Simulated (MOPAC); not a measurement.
# InNH2F2 (SMILES [NH2][In]([F])[F]) at PM7

What is the vertical ionisation energy of InNH2F2 at PM7? 

The calculation is run with MOPAC 23.2.5.

5 further runs of the same task are left out: 5 set aside as unsound or not needed.

## Step 1: Starting point

InNH2F2: 6 atoms, total charge 0, spin state singlet. As SMILES, `[NH2][In]([F])[F]`. The shape was relaxed beforehand at PM7.

Bond lengths: N1–In2 2.031 Å, In2–F3 1.912 Å, In2–F4 1.912 Å, N1–H5 0.988 Å, N1–H6 0.988 Å. Angles: N1–In2–F3 118.9°, N1–In2–F4 118.9°, F3–In2–F4 122.2°, In2–N1–H5 123.7°, In2–N1–H6 123.7°, H5–N1–H6 112.6°.

## Step 2: Vibrational wavenumbers at PM7

calc.mop

```
PM7 FORCE THERMO(200,600,200) AUX(PRECISION=9) THREADS=1
F2H2InN

N -0.337790 1 1.109509 1 -0.135694 1
In 0.295657 1 -0.812215 1 0.033798 1
F 1.885757 1 -1.176670 1 1.030800 1
F -0.717739 1 -2.197427 1 -0.808321 1
H 0.130672 1 1.878920 1 0.270462 1
H -1.148592 1 1.377520 1 -0.632769 1
```

Started as:

```
$ mopac calc.mop
```

calc.out:

```text
MOPAC v23.2.5
PM7 CALCULATION RESULTS
[...]
           Empirical Formula: H2 N In F2  =     6 atoms
      MOLECULAR POINT GROUP   :   C2v
[...]
 DIPOLE           X         Y         Z       TOTAL
 POINT-CHG.    -3.557    -0.000    -0.000     3.557
 HYBRID        -0.221    -0.000     0.000     0.221
 SUM           -3.778    -0.001    -0.000     3.778
          GRADIENT NORM =   0.06048
[...]
          ZERO POINT ENERGY      15.806 KCAL/MOL
[...]
 FREQUENCY           117.54         N 1 -- In2         +33.0% ( 76.6%)      0.0%
[...]
 FREQUENCY           122.80         N 1 -- In2         +40.0% (472.6%)      0.0%
[...]
 FREQUENCY           843.99         N 1 -- H 5         +46.4% (103.2%)      7.8%
[...]
 FREQUENCY          1602.09         N 1 -- H 5         +48.4% ( 59.1%)      3.4%
[...]
 FREQUENCY          2806.37         N 1 -- H 5         +49.6% ( 72.2%)     97.6%
[...]
 FREQUENCY          2846.70         N 1 -- H 6         +49.8% ( 69.2%)     98.3%
[...]
   TEMP. (K)   PARTITION FUNCTION   H.O.F.    ENTHALPY  HEAT CAPACITY ENTROPY
                                   KCAL/MOL   CAL/MOLE    CAL/K/MOL  CAL/K/MOL
 298.00  VIB.     0.1869D+02                  2056.5392    12.4948    12.7196
         ROT.     0.5864D+05                   888.2803     2.9808    24.7986
         INT.     0.1096D+07                  2944.8195    15.4756    37.5182
         TRA.     0.2121D+28                  1480.4672     4.9680    41.2771
         TOT.                     -110.170    4425.2866    20.4436    78.7953
 200.00  VIB.     0.5788D+01                   968.9054     9.4927     8.3337
         ROT.     0.3224D+05                   596.1613     2.9808    23.6099
[...]
           FORCE CONSTANT IN CARTESIAN COORDINATES (Millidynes/A)
    ATOM   CHEMICAL       X               Y               Z
   NUMBER   SYMBOL  FORCE CONSTANT  FORCE CONSTANT  FORCE CONSTANT
      1       N        6.590821        6.361719        0.216119
      2      In        5.571030        5.531416        0.328757
      3       F        0.890821        2.573398        0.048499
      4       F        0.856681        2.607537        0.048499
      5       H        1.929984        3.440617        0.071725
      6       H        1.970727        3.399874        0.071725
[...]
 * JOB ENDED NORMALLY *
[...]
```

It took 0.08 s on 1 thread of Arm Neoverse V2, shared host.

## Step 3: The doublet cation: the energy at PM7

input.mop

```
PM7 UHF CHARGE=1 DOUBLET 1SCF DISP AUX(PRECISION=6) T=10M THREADS=1


N     -0.337790 +1     1.109509 +1    -0.135694 +1
In     0.295657 +1    -0.812215 +1     0.033798 +1
F      1.885757 +1    -1.176670 +1     1.030800 +1
F     -0.717739 +1    -2.197427 +1    -0.808321 +1
H      0.130672 +1     1.878920 +1     0.270462 +1
H     -1.148592 +1     1.377520 +1    -0.632769 +1
```

Started as:

```
$ mopac input.mop
```

input.out:

```text
MOPAC v23.2.5
PM7 CALCULATION RESULTS
[...]
           Empirical Formula: H2 N In F2  =     6 atoms
      MOLECULAR POINT GROUP   :   C2v
[...]
     SCF FIELD WAS ACHIEVED
[...]
                              SUM =        106.99413 KCAL/MOL = FINAL HEAT OF FORMATION
          TOTAL ENERGY            =      -1190.92300 EV
          ELECTRONIC ENERGY       =      -2252.68755 EV
          CORE-CORE REPULSION     =       1061.76456 EV
          COSMO AREA              =        106.48 SQUARE ANGSTROMS
          COSMO VOLUME            =         87.82 CUBIC ANGSTROMS
          IONIZATION POTENTIAL    =         18.144863 EV
          ALPHA SOMO LUMO (EV)    =        -18.178 -6.696
          BETA  SOMO LUMO (EV)    =        -18.145 -8.984
          NO. OF ALPHA ELECTRONS  =         12
          NO. OF BETA  ELECTRONS  =         11
          MOLECULAR WEIGHT        =        168.8393         POINT GROUP:  C2v
[...]
                             CARTESIAN COORDINATES
   1    N       -0.337790000     1.109509000    -0.135694000
   2   In        0.295657000    -0.812215000     0.033798000
   3    F        1.885757000    -1.176670000     1.030800000
   4    F       -0.717739000    -2.197427000    -0.808321000
   5    H        0.130672000     1.878920000     0.270462000
   6    H       -1.148592000     1.377520000    -0.632769000
           Empirical Formula: H2 N In F2  =     6 atoms
      MOLECULAR POINT GROUP   :   C2v
[...]
              NET ATOMIC CHARGES AND DIPOLE CONTRIBUTIONS
  ATOM NO.   TYPE          CHARGE      No. of ELECS.   s-Pop       p-Pop
    1          N          -0.136502        5.1365     1.57095     3.56556
    2         In           1.164827        1.8352     0.48021     1.35496
    3          F          -0.314862        7.3149     1.96605     5.34881
    4          F          -0.314817        7.3148     1.96604     5.34878
    5          H           0.300690        0.6993     0.69931
    6          H           0.300665        0.6993     0.69933
 DIPOLE           X         Y         Z       TOTAL
 POINT-CHG.    -2.794     8.475    -0.748     8.955
 HYBRID        -0.280     0.849    -0.075     0.897
 SUM           -3.074     9.324    -0.823     9.852
[...]
                    (S**2)  =    0.761982
[...]
 * JOB ENDED NORMALLY *
[...]
```

Wall time 0.04 s (1 thread of Arm Neoverse V2, shared host).

## Step 4: Outcome

Level: PM7.

| quantity | value |
| --- | --- |
| run 2, PM7: heat of formation | -110.2 kcal/mol |
| run 2, PM7: lowest harmonic wavenumber | 118 cm⁻¹ |
| run 2, PM7: highest harmonic wavenumber | 2847 cm⁻¹ |
| run 2, PM7: zero-point energy | 66.1 kJ/mol |
| doublet cation: total energy | -43.76561 Eh |
| doublet cation: HOMO energy (over α and β) | -18.14 eV |
| doublet cation: LUMO energy (over α and β) | -8.98 eV |
| doublet cation: dispersion energy | -1.17 kJ/mol |
| doublet cation: heat of formation | 107.0 kcal/mol |
| doublet cation: ⟨S²⟩ | 0.762 |
| vertical ionisation energy (to the doublet cation) | 9.417 eV |

In words: The vertical ionisation energy comes to 9.42 eV (217 kcal/mol). All 12 modes (run 2, PM7) are real, so the shape is a minimum at this level.
